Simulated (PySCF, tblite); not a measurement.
# C₇H₁₁FGaN: geometry, infrared bands and NMR shifts

What infrared bands and NMR shifts should C₇H₁₁FGaN (`C#C[C@H](C)[N](CC=C)[GaH][F]`) show?

Programs: tblite 0.8.0 and PySCF 2.14.0, with density-fitted response routines of our own. Each step states its level of theory. These are calculated values for one molecule in the gas phase, unless marked as measured. Atoms count from 0, in the outputs and in this text.

## 1. Starting geometry

21 atoms, charge 0, multiplicity 1; geometry from: force field or distance geometry start.

Bonds of the start (Å): C0–C1 1.20, C1–C2 1.48, C2–C3 1.51, C2–N4 1.43, N4–C5 1.44, C5–C6 1.49, C6–C7 1.34, N4–Ga8 1.82, Ga8–F9 1.90, C0–H10 1.09, C2–H11 1.13, C3–H12 1.10, C3–H13 1.11, C3–H14 1.11, C5–H15 1.11, C5–H16 1.12, C6–H17 1.09, C7–H18 1.09, C7–H19 1.09, Ga8–H20 1.56.

## 2. Geometry optimisation with GFN2-xTB

Job settings and geometry (Å):

```
{"job": {"kind": "relax", "xc": "GFN2-xTB", "basis": "xTB"}, "charge": 0, "multiplicity": 1}
C     -3.235900    -0.644300    -0.983900
C     -2.321300    -0.116500    -0.421400
C     -1.168900     0.489100     0.281200
C     -1.062700     1.914800    -0.208000
N     -0.008300    -0.311800     0.043500
C      1.179700     0.197700     0.667100
C      2.385700    -0.643600     0.403700
C      3.438900    -0.090900    -0.206300
Ga    -0.408500    -2.064900    -0.256700
F     -1.251600    -2.683600     1.325500
H     -4.078100    -1.117000    -1.479200
H     -1.353700     0.526600     1.390600
H     -0.396000     2.539600     0.408800
H     -2.079600     2.365300    -0.147200
H     -0.812800     1.896800    -1.288000
H      1.422400     1.210800     0.298300
H      1.098200     0.226200     1.785500
H      2.379500    -1.686000     0.721400
H      4.333000    -0.670500    -0.418500
H      3.338400     0.959000    -0.479400
H     -1.407400    -2.279800    -1.437600
```

Started as:

```console
$ OMP_NUM_THREADS=1 python probes_run.py task.json out
```

The driver reads the jobs from task.json and runs them one after another.

Output:

```text
step      E/eV     max force
  0    -799.36743    1.723
  1    -799.51111    3.091
  2    -799.62840    2.556
  3    -799.72629    1.082
  4    -799.80392    0.765
  5    -799.86413    0.720
  6    -799.94068    0.763
  7    -800.00370    0.552
  8    -800.05086    0.446
  9    -800.09204    0.472
 10    -800.12128    0.469
 11    -800.14440    0.430
 12    -800.17047    0.343
 13    -800.18921    0.308
 14    -800.20245    0.419
 15    -800.21728    0.440
 16    -800.23445    0.341
 17    -800.25004    0.373
 18    -800.26160    0.243
 19    -800.26897    0.160
 20    -800.27488    0.154
 21    -800.28096    0.176
 22    -800.28625    0.151
 23    -800.29065    0.137
 24    -800.29483    0.135
 25    -800.29933    0.145
 26    -800.30409    0.169
 27    -800.30878    0.171
 28    -800.31325    0.184
 29    -800.31818    0.168
 30    -800.32335    0.142
 31    -800.32645    0.145
 32    -800.32869    0.105
 33    -800.33120    0.116
 34    -800.33388    0.130
 35    -800.33633    0.106
 36    -800.33811    0.100
 37    -800.33966    0.088
 38    -800.34145    0.107
 39    -800.34320    0.104
 40    -800.34449    0.084
 41    -800.34547    0.084
 42    -800.34656    0.105
 43    -800.34812    0.128
 44    -800.35003    0.121
 45    -800.35181    0.087
 46    -800.35324    0.091
 47    -800.35467    0.092
 48    -800.35670    0.115
 49    -800.35892    0.122
 50    -800.36099    0.107
 51    -800.36270    0.095
 52    -800.36417    0.089
 53    -800.36566    0.109
 54    -800.36735    0.112
 55    -800.36919    0.120
 56    -800.37106    0.109
 57    -800.37299    0.117
 58    -800.37509    0.102
 59    -800.37727    0.129
 60    -800.37920    0.108
 61    -800.38058    0.168
 62    -800.38151    0.122
 63    -800.38245    0.072
 64    -800.38383    0.083
 65    -800.38474    0.073
 66    -800.38571    0.064
 67    -800.38647    0.075
 68    -800.38728    0.069
 69    -800.38796    0.053
 70    -800.38846    0.042
 71    -800.38884    0.043
 72    -800.38926    0.064
 73    -800.38982    0.065
 74    -800.39052    0.066
 75    -800.39128    0.076
 76    -800.39205    0.074
 77    -800.39291    0.073
 78    -800.39390    0.068
 79    -800.39496    0.072
 80    -800.39606    0.075
 81    -800.39729    0.090
 82    -800.39873    0.092
 83    -800.40018    0.073
 84    -800.40145    0.107
 85    -800.40261    0.082
 86    -800.40383    0.090
 87    -800.40533    0.151
 88    -800.40700    0.172
 89    -800.40921    0.204
 90    -800.41134    0.237
 91    -800.41359    0.117
 92    -800.41497    0.151
 93    -800.41661    0.198
 94    -800.41774    0.142
 95    -800.41914    0.144
 96    -800.42049    0.095
 97    -800.42261    0.101
 98    -800.42390    0.101
 99    -800.42539    0.142
100    -800.42624    0.153
101    -800.42823    0.106
102    -800.42990    0.084
103    -800.43233    0.093
104    -800.43409    0.162
105    -800.43651    0.147
106    -800.43810    0.130
107    -800.43979    0.110
108    -800.44176    0.201
109    -800.44546    0.252
110    -800.44884    0.113
111    -800.45202    0.123
112    -800.45388    0.082
113    -800.45549    0.090
114    -800.45671    0.078
115    -800.45776    0.072
116    -800.45863    0.083
117    -800.45942    0.066
118    -800.46033    0.072
119    -800.46141    0.087
120    -800.46271    0.072
121    -800.46409    0.081
122    -800.46557    0.083
123    -800.46711    0.093
124    -800.46860    0.110
125    -800.46988    0.083
126    -800.47092    0.076
127    -800.47193    0.081
128    -800.47292    0.076
129    -800.47391    0.059
130    -800.47471    0.061
131    -800.47544    0.057
132    -800.47638    0.077
133    -800.47790    0.089
134    -800.47913    0.079
135    -800.48017    0.056
136    -800.48107    0.082
137    -800.48219    0.094
138    -800.48373    0.075
139    -800.48547    0.104
140    -800.48743    0.129
141    -800.48949    0.141
142    -800.49135    0.108
143    -800.49272    0.085
144    -800.49405    0.085
145    -800.49535    0.070
146    -800.49639    0.057
147    -800.49691    0.050
148    -800.49722    0.044
149    -800.49749    0.036
150    -800.49794    0.038
151    -800.49855    0.063
152    -800.49933    0.072
153    -800.50008    0.057
154    -800.50071    0.049
155    -800.50122    0.062
156    -800.50167    0.050
157    -800.50207    0.051
158    -800.50239    0.042
159    -800.50259    0.025
160    -800.50270    0.032
161    -800.50278    0.023
162    -800.50289    0.024
163    -800.50304    0.045
164    -800.50325    0.048
165    -800.50354    0.038
166    -800.50388    0.036
167    -800.50425    0.043
168    -800.50462    0.055
169    -800.50498    0.045
170    -800.50531    0.042
171    -800.50567    0.041
172    -800.50605    0.046
173    -800.50639    0.059
174    -800.50661    0.027
175    -800.50672    0.027
176    -800.50679    0.015
177    -800.50685    0.033
178    -800.50692    0.018
179    -800.50699    0.030
180    -800.50709    0.030
181    -800.50722    0.037
182    -800.50740    0.036
183    -800.50761    0.029
184    -800.50780    0.027
185    -800.50795    0.026
186    -800.50808    0.023
187    -800.50822    0.025
188    -800.50835    0.024
189    -800.50845    0.024
190    -800.50850    0.016
191    -800.50853    0.012
192    -800.50855    0.010
193    -800.50857    0.011
194    -800.50858    0.010
```

Step by step: (not every step is listed)

| step | energy from step 0 (eV) | largest force (eV/Å) |
| --- | --- | --- |
| 0 | 0.0000 | 1.7227 |
| 1 | -0.1437 | 3.0915 |
| 2 | -0.2610 | 2.5555 |
| 3 | -0.3589 | 1.0825 |
| 4 | -0.4365 | 0.7650 |
| 5 | -0.4967 | 0.7204 |
| 6 | -0.5733 | 0.7625 |
| 7 | -0.6363 | 0.5524 |
| 8 | -0.6834 | 0.4460 |
| 26 | -0.9367 | 0.1692 |
| 44 | -0.9826 | 0.1206 |
| 62 | -1.0141 | 0.1222 |
| 80 | -1.0286 | 0.0755 |
| 98 | -1.0565 | 0.1013 |
| 116 | -1.0912 | 0.0833 |
| 134 | -1.1117 | 0.0793 |
| 152 | -1.1319 | 0.0720 |
| 170 | -1.1379 | 0.0422 |
| 188 | -1.1409 | 0.0242 |
| 189 | -1.1410 | 0.0241 |
| 190 | -1.1411 | 0.0158 |
| 191 | -1.1411 | 0.0116 |
| 192 | -1.1411 | 0.0098 |
| 193 | -1.1411 | 0.0107 |
| 194 | -1.1412 | 0.0100 |

Close pairs (by a distance rule), those that changed most:

| bond | before (Å) | after (Å) | change (Å) |
| --- | --- | --- | --- |
| Ga8–F9 | 1.897 | 1.743 | -0.153 |
| N4–Ga8 | 1.823 | 1.866 | +0.042 |
| C0–H10 | 1.085 | 1.054 | -0.032 |
| Ga8–H20 | 1.562 | 1.532 | -0.029 |
| C3–H13 | 1.114 | 1.088 | -0.026 |
| C2–C3 | 1.511 | 1.537 | +0.026 |
| C2–N4 | 1.430 | 1.455 | +0.025 |
| C1–C2 | 1.479 | 1.455 | -0.024 |

The next job starts from the end point, and lists it.

## 3. Vibrational analysis with GFN2-xTB

Job settings and geometry (Å):

```
{"job": {"kind": "ir", "xc": "GFN2-xTB", "basis": "xTB"}, "charge": 0, "multiplicity": 1}
C     -3.013356    -0.980545    -0.405508
C     -2.331389    -0.109732     0.071172
C     -1.272900     0.789496     0.504893
C     -1.235558     2.025114    -0.407832
N     -0.077942    -0.036313     0.425831
C      1.161385     0.491547     0.978250
C      2.116418    -0.656372     0.865124
C      2.793859    -0.894314    -0.253448
Ga    -0.072674    -1.419032    -0.826508
F      0.004017    -3.049164    -0.213631
H     -3.751509    -1.656207    -0.735682
H     -1.447928     1.108595     1.544905
H     -0.443287     2.700349    -0.093500
H     -2.185278     2.553969    -0.368201
H     -1.046526     1.705690    -1.433494
H      1.535130     1.363811     0.418451
H      1.013953     0.785589     2.025737
H      2.130503    -1.357847     1.688939
H      3.429621    -1.758630    -0.365863
H      2.809631    -0.173594    -1.062370
H     -0.125091    -1.415469    -2.357737
```

Output:

```text
mode    cm-1     km/mol
  1      38.7      1.08
  2      47.7      0.69
  3      63.8      1.27
  4      78.6      1.28
  5      82.9     28.00
  6     100.7      2.63
  7     128.9     14.26
  8     137.3      5.30
  9     169.6      2.34
 10     195.4      2.75
 11     226.6      0.42
 12     288.3      1.06
 13     349.9    107.66
 14     361.7     18.89
 15     427.0      4.20
 16     466.0     74.29
 17     475.1      9.50
 18     503.8     21.05
 19     529.1    110.60
 20     539.4     12.76
 21     654.9     19.61
 22     656.0     23.67
 23     696.8      8.56
 24     872.8      2.47
 25     881.6     17.96
 26     923.7      2.93
 27     951.9     13.77
 28     984.1     33.79
 29     987.6      4.92
 30    1057.8     18.75
 31    1075.9     24.00
 32    1081.7     28.53
 33    1102.7      4.76
 34    1149.2     60.20
 35    1190.4      2.07
 36    1243.7     22.05
 37    1256.1      1.97
 38    1278.7      7.94
 39    1306.9      0.88
 40    1387.2      4.86
 41    1390.1      0.84
 42    1479.7      1.00
 43    1485.4      5.42
 44    1493.1      6.65
 45    1664.4      9.89
 46    1728.9    386.50
 47    2225.6     13.82
 48    2820.6     76.87
 49    2833.5     61.79
 50    2891.0     72.33
 51    2998.5     31.13
 52    3031.0     26.14
 53    3032.2     26.35
 54    3038.0     25.98
 55    3052.5     14.96
 56    3097.4     22.02
 57    3338.3     13.60
```

The strongest bands and the atoms that carry them (share of the mass-weighted mode):

| cm⁻¹ | km/mol | atoms |
| --- | --- | --- |
| 350 | 107.7 | H20 85 % |
| 466 | 74.3 | F9 57 %, Ga8 16 % |
| 529 | 110.6 | H20 92 % |
| 1149 | 60.2 | N4 43 %, C5 14 %, C2 14 %, H11 12 % |
| 1729 | 386.5 | H20 98 % |
| 2821 | 76.9 | H15 88 % |
| 2834 | 61.8 | H11 93 % |
| 2891 | 72.3 | H16 89 % |

## 4. Shielding tensors: PBE0/pcSseg-1

The job, as its differences from that of step 3:

```diff
@@ -1,2 +1,2 @@
-{"job": {"kind": "ir", "xc": "GFN2-xTB", "basis": "xTB"}, "charge": 0, "multiplicity": 1}
+{"job": {"kind": "nmr", "xc": "PBE0", "basis": "pcSseg-1"}, "charge": 0, "multiplicity": 1}
 C     -3.013356    -0.980545    -0.405508
```

Level: GIAO PBE0/pcSseg-1 NMR shielding, non-relativistic, gas phase.

Output:

```text
coarse grid: 81288 points
cycle   1  E = -2351.5865487816  dE =  6.348e-01  |g| = 1.203e+00  |ddm| = 4.346e+00
cycle   2  E = -2351.3362234328  dE =  2.503e-01  |g| = 1.772e+00  |ddm| = 1.798e+00
cycle   3  E = -2351.7484167650  dE = -4.122e-01  |g| = 2.681e-01  |ddm| = 1.217e+00
cycle   4  E = -2351.7593447058  dE = -1.093e-02  |g| = 7.312e-02  |ddm| = 2.081e-01
cycle   5  E = -2351.7599601453  dE = -6.154e-04  |g| = 1.583e-02  |ddm| = 4.674e-02
cycle   6  E = -2351.7600034180  dE = -4.327e-05  |g| = 5.838e-03  |ddm| = 1.735e-02
cycle   7  E = -2351.7600101363  dE = -6.718e-06  |g| = 1.683e-03  |ddm| = 5.911e-03
final grid: 173440 points
cycle   8  E = -2351.7600808874  dE =  4.836e-07  |g| = 2.440e-03  |ddm| = 5.604e-03
cycle   9  E = -2351.7600787644  dE =  2.123e-06  |g| = 3.980e-03  |ddm| = 6.335e-03
cycle  10  E = -2351.7600820978  dE = -3.333e-06  |g| = 4.616e-04  |ddm| = 3.909e-03
cycle  11  E = -2351.7600821406  dE = -4.278e-08  |g| = 9.936e-05  |ddm| = 3.746e-04
cycle  12  E = -2351.7600821430  dE = -2.430e-09  |g| = 1.524e-05  |ddm| = 8.438e-05
cycle  13  E = -2351.7600821431  dE = -4.002e-11  |g| = 6.376e-06  |ddm| = 1.568e-05
converged SCF energy = -2351.7600821431

GIAO shielding tensors (ppm)
atom      isotropic    diamagn.    paramagn.     s11        s22        s33       span
  0 C      105.356     260.272    -154.915     35.697     48.979    231.393    195.696
  1 C       84.077     266.624    -182.547    -29.982     -7.247    289.462    319.444
  2 C      135.744     242.402    -106.658    119.195    126.736    161.300     42.105
  3 C      162.283     247.939     -85.656    136.815    164.998    185.035     48.220
  4 N      176.821     336.687    -159.866    101.698    177.008    251.758    150.060
  5 C      131.936     244.897    -112.961    116.904    127.475    151.429     34.525
  6 C       28.251     261.495    -233.244   -104.858     24.966    164.647    269.505
  7 C       62.086     256.354    -194.268    -46.731     72.591    160.398    207.130
  8 Ga    1491.001    2642.810   -1151.809   1264.303   1513.025   1695.676    431.373
  9 F      319.672     479.360    -159.688    213.276    366.213    379.527    166.252
 10 H       29.496      33.675      -4.179     24.096     25.093     39.301     15.205
 11 H       28.062      28.814      -0.752     24.583     26.072     33.532      8.948
 12 H       29.795      30.305      -0.511     25.234     28.831     35.320     10.086
 13 H       30.347      28.247       2.100     26.158     27.528     37.356     11.198
 14 H       30.611      30.711      -0.100     27.320     30.168     34.346      7.025
 15 H       28.103      31.937      -3.834     24.348     25.997     33.963      9.615
 16 H       28.424      30.574      -2.150     25.274     25.551     34.446      9.172
 17 H       24.298      31.970      -7.672     20.619     25.484     26.790      6.171
 18 H       26.147      28.814      -2.666     23.180     25.362     29.900      6.720
 19 H       26.130      32.166      -6.036     21.709     25.485     31.197      9.488
 20 H       26.257      30.355      -4.099     19.927     20.686     38.156     18.229
```

It took 2.5 min on 1 thread of Arm Neoverse N1, shared host; peak memory 1.1 GiB.

Shifts follow as δ = σ(reference) − σ, with reference shieldings (ppm) from runs at the same level and on the same kind of geometry: 1H TMS 31.72, 13C TMS 186.9, 19F CFCl3 170.9, 15N NH3 267.7. The references are single molecules in the gas phase, so shifts against H2O, NH3, PH3, H3PO4 or CFCl3 are not on the usual liquid scales and can be off by tens of ppm. Atoms listed in one row are averaged.

| atoms | environment | σ (ppm) | δ (ppm) |
| --- | --- | --- | --- |
| C6 | alkene CH | 28.3 | 158.7 |
| C7 | terminal =CH2 carbon | 62.1 | 124.8 |
| C1 | alkyne carbon | 84.1 | 102.8 |
| C0 | terminal alkyne carbon | 105.4 | 81.6 |
| C5 | allylic sp3 CH2 bonded to N | 131.9 | 55.0 |
| C2 | propargylic sp3 CH bonded to N | 135.7 | 51.2 |
| C3 | methyl carbon | 162.3 | 24.6 |
| H17 | hydrogen on an alkene CH | 24.30 | 7.42 |
| H19 | hydrogen on a terminal =CH2 carbon | 26.13 | 5.59 |
| H18 | hydrogen on a terminal =CH2 carbon | 26.15 | 5.57 |
| H20 | hydrogen on a Ga bonded to F, N | 26.26 | 5.46 |
| H11 | hydrogen on a propargylic sp3 CH bonded to N | 28.06 | 3.65 |
| H15 | hydrogen on an allylic sp3 CH2 bonded to N | 28.10 | 3.61 |
| H16 | hydrogen on an allylic sp3 CH2 bonded to N | 28.42 | 3.29 |
| H10 | hydrogen on a terminal alkyne carbon | 29.50 | 2.22 |
| H12, H13, H14 | hydrogen on a methyl carbon | 30.25 | 1.47 |
| N4 | nitrogen bonded to 2 C, Ga | 176.8 | 90.9 |
| Ga8 | Ga bonded to F, N, H | 1491 | – |
| F9 | fluorine bonded to Ga | 319.7 | -148.7 |

The run also stored atomic charges by several schemes (e):

| atoms | Mulliken | IAO | Hirshfeld | ESP fit |
| --- | --- | --- | --- | --- |
| C0 | -0.27 | -0.23 | -0.08 | -0.32 |
| C1 | 0.12 | -0.01 | -0.01 | -0.15 |
| C2 | 0.00 | 0.00 | 0.03 | 0.42 |
| C3 | -0.20 | -0.42 | -0.12 | -0.49 |
| N4 | -0.92 | -0.50 | -0.21 | -0.55 |
| C5 | 0.13 | -0.15 | -0.03 | -0.14 |
| C6 | -0.27 | -0.10 | -0.02 | -0.06 |
| C7 | -0.18 | -0.31 | -0.08 | -0.47 |
| Ga8 | 1.01 | 0.90 | 0.46 | 0.85 |
| F9 | -0.51 | -0.55 | -0.33 | -0.45 |

Mayer bond orders: C0–C1 2.57, C1–C2 1.04, C2–C3 1.01, C2–N4 0.95, N4–C5 0.95, C5–C6 1.03, C6–C7 1.90, N4–Ga8 0.67, Ga8–F9 0.83.

Orbitals, density, ELF and potential are computed afterwards from the orbital file.

Frontier orbitals at PBE0/pcSseg-1, with the share of their density that lies nearest to each atom:

| orbital | energy (eV) | lies on |
| --- | --- | --- |
| HOMO | -6.25 | N4 64 %; H15 7 % |
| LUMO | -0.65 | C6 31 %; C7 19 %; H17, H18, H19 about 7 % each |

ELF in a plane through or near 8 of the atoms.

Ten even steps from '0' (0.00) to '9' (1.00):
```
0000000000000000000000000000
0000000000000000000000000000
0000000000000000000000000000
0000000000000000000000000000
0000000000000000000000000000
0000000000243100110000000000
0000001100577300011244000000
0000046544524401452122000000
0000146766924856124000000000
0000014733746328227410000000
0000122465405645587664100000
0000342145104661256586300000
0000131010011110388676310000
0000000000343110272756200000
0000000003778610157999500000
0000000003877720016999800000
0000000001566510001899200000
0000000000011100000000000000
0000000000000000000000000000
0000000000000000000000000000
```
The map spans 12.7 Å across and 10.9 Å up, centred on the molecule. Atoms in the plane (x, y in Å): C0 (2.6, -1.9), C1 (2.1, -0.7), C2 (1.4, 0.5), N4 (0.0, 0.1), C5 (-1.0, 1.1), C6 (-2.3, 0.3), F9 (-1.0, -2.8), H10 (3.1, -2.8).

On the surface of density 0.002 e/bohr³ the electrostatic potential runs from -1.93 V near F9 to 1.52 V near H10.

## 5. What came out

| quantity | value |
| --- | --- |
| strongest single infrared mode (GFN2-xTB) | 1729 cm⁻¹, 386 km/mol |
| zero-point energy (GFN2-xTB) | 96.6 kcal/mol |
| 13C shifts against TMS (PBE0/pcSseg-1) | 158.7, 124.8, 102.8, 81.6, 55.0, 51.2, 24.6 ppm |
| 1H shifts against TMS (PBE0/pcSseg-1, means over atoms taken as alike) | 7.42, 5.59, 5.57, 5.46, 3.65, 3.61, 3.29, 2.22, 1.47 ppm |
| 15N shifts against NH3 (PBE0/pcSseg-1) | 90.9 ppm |
| 19F shifts against CFCl3 (PBE0/pcSseg-1) | -148.7 ppm |
| shieldings of Ga (PBE0/pcSseg-1) | Ga8 1491.0 ppm |
| surface potential, least and greatest | -1.93 V and 1.52 V |

What this shows: The optimisation took 194 steps and gained 1.141 eV; among the close pairs (by a distance rule), Ga8–F9 changed most, from 1.897 to 1.743 Å. No mode is imaginary among the 57: a minimum at this level. The strongest single mode, at 1729 cm⁻¹, moves mainly H20. Unscaled tight-binding wavenumbers are off by several per cent, some by more. Its intensities can rank the bands wrongly. C6 (alkene CH) lies farthest downfield among carbon, at 158.7 ppm; an sp2 carbon of a C=C bond. The most deshielded hydrogen is H17 (hydrogen on an alkene CH), at 7.42 ppm: olefinic region. At PBE0/pcSseg-1: Shielding is most anisotropic at Ga8 (span 431 ppm, paramagnetic term -1152 ppm). By nearest atom (PBE0/pcSseg-1), the HOMO sits on N4 64 %; H15 7 % and the LUMO on C6 31 %; C7 19 %. Spin-orbit coupling is left out, which matters for shieldings and couplings at and beside the heavy atoms.
